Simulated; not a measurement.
# Cs17As6: the cost of one run

Program: an electronic-structure code. Level of theory: DFT, PBE, plane-wave PAW, default files, scalar-relativistic. These are calculated values, not measurements.

**1. The structure to begin with**

The structure is monoclinic, space group Cm (No. 8). The conventional cell has a = 10.858 Å, b = 18.807 Å, c = 11.292 Å, α = 90.00°, β = 90.00°, γ = 90.00°. Cs (site symmetry 1) is surrounded by 4 As at 3.77 to 4.24 Å and 7 Cs at 3.83 to 4.23 Å. Cs (site symmetry m) is surrounded by 4 As at 3.77 to 4.24 Å and 7 Cs at 3.83 to 4.23 Å. Cs (site symmetry m) has 3 As at 3.79 to 3.85 Å and 7 Cs at 4.08 to 4.24 Å as nearest neighbours. Cs (site symmetry 1) is surrounded by 3 As at 3.79 to 3.85 Å and 7 Cs at 3.83 to 4.24 Å. Around Cs (site symmetry 1) lie 3 As at 3.79 to 3.85 Å and 8 Cs at 3.83 to 4.24 Å. Around Cs (site symmetry m) lie 3 As at 3.79 to 3.85 Å and 7 Cs at 3.83 to 4.24 Å. Cs (site symmetry m) is surrounded by 3 As at 3.67 Å and 8 Cs at 4.13 to 4.24 Å. Only part of the 15 independent sites is listed.

Coordinates:

```
CELL_PARAMETERS angstrom
10.85830 0.00000 0.00000
-5.42915 9.40357 0.00000
0.00000 0.00000 11.29217
ATOMIC_POSITIONS crystal
Cs 0.62953 0.62953 0.00984
Cs 0.00000 0.37047 0.00984
Cs 0.00000 0.62953 0.50984
Cs 0.37047 0.37047 0.50984
Cs 0.37047 0.00000 0.00984
Cs 0.71013 0.00000 0.17938
Cs 0.71013 0.71013 0.67938
Cs 0.00000 0.28987 0.67938
Cs 0.00000 0.71013 0.17938
Cs 0.28987 0.28987 0.17938
Cs 0.28987 0.00000 0.67938
Cs 0.00000 0.00000 0.42828
Cs 0.00000 0.00000 0.92828
Cs 0.66667 0.33333 0.29077
Cs 0.33333 0.66667 0.79077
Cs 0.66667 0.33333 0.79077
Cs 0.33333 0.66667 0.29077
As 0.00000 0.32678 0.34551
As 0.67322 0.00000 0.84551
As 0.32678 0.32678 0.84551
As 0.67322 0.67322 0.34551
As 0.32678 0.00000 0.34551
As 0.00000 0.67322 0.84551
```

The vacant site is at (0.630, 0.000, 0.510) in fractional coordinates of the input's cell.

**2. Gradients at the starting positions**

File input.yaml:

```yaml
crystal:
  lattice:
    - [10.8583023695, 0.0, 0.0]
    - [-5.4291511848, 9.403565694, 0.0]
    - [0.0, 0.0, 11.29217385]
  atoms:
    - { symbol: Cs, position: [0.62952875, 0.62952875, 0.00983908] }
    - { symbol: Cs, position: [0.0, 0.37047125, 0.00983908] }
    - { symbol: Cs, position: [0.0, 0.62952875, 0.50983908] }
    - { symbol: Cs, position: [0.37047125, 0.37047125, 0.50983908] }
    - { symbol: Cs, position: [0.37047125, 0.0, 0.00983908] }
    - { symbol: Cs, position: [0.71013312, 0.0, 0.17937678] }
    - { symbol: Cs, position: [0.71013312, 0.71013312, 0.67937678] }
    - { symbol: Cs, position: [0.0, 0.28986688, 0.67937678] }
    - { symbol: Cs, position: [0.0, 0.71013312, 0.17937678] }
    - { symbol: Cs, position: [0.28986688, 0.28986688, 0.17937678] }
    - { symbol: Cs, position: [0.28986688, 0.0, 0.67937678] }
    - { symbol: Cs, position: [0.0, 0.0, 0.42827749] }
    - { symbol: Cs, position: [0.0, 0.0, 0.92827749] }
    - { symbol: Cs, position: [0.6666666667, 0.3333333333, 0.29076627] }
    - { symbol: Cs, position: [0.3333333333, 0.6666666667, 0.79076627] }
    - { symbol: Cs, position: [0.6666666667, 0.3333333333, 0.79076627] }
    - { symbol: Cs, position: [0.3333333333, 0.6666666667, 0.29076627] }
    - { symbol: As, position: [0.0, 0.32677705, 0.3455118] }
    - { symbol: As, position: [0.67322295, 0.0, 0.8455118] }
    - { symbol: As, position: [0.32677705, 0.32677705, 0.8455118] }
    - { symbol: As, position: [0.67322295, 0.67322295, 0.3455118] }
    - { symbol: As, position: [0.32677705, 0.0, 0.3455118] }
    - { symbol: As, position: [0.0, 0.67322295, 0.8455118] }
total_charge: -1
kpoints:
  mp_grid: { grid: [2, 2, 2] }
scf:
  occupations: { method: fermi_dirac, width: 0.01 }
hamiltonian:
  xc: pbe
  pseudopotentials: { kind: paw }
output:
  forces: true
  stress: true
  populations: true
  efg:
    quadrupole_moments_barn: { Cs: -0.00343, As: 0.311 }
    contact_densities: true
```

The run is started by

```bash
$ dft run input.yaml --threads 1 --pin off --max-ram 3072MiB --backend cpu --events-out ev --progress --plain --runs-dir out
```

Q: Estimate wall time and peak memory on 1 thread of Arm Neoverse V1, shared host.

About 2.3 min, with a peak of 1.8 GiB.
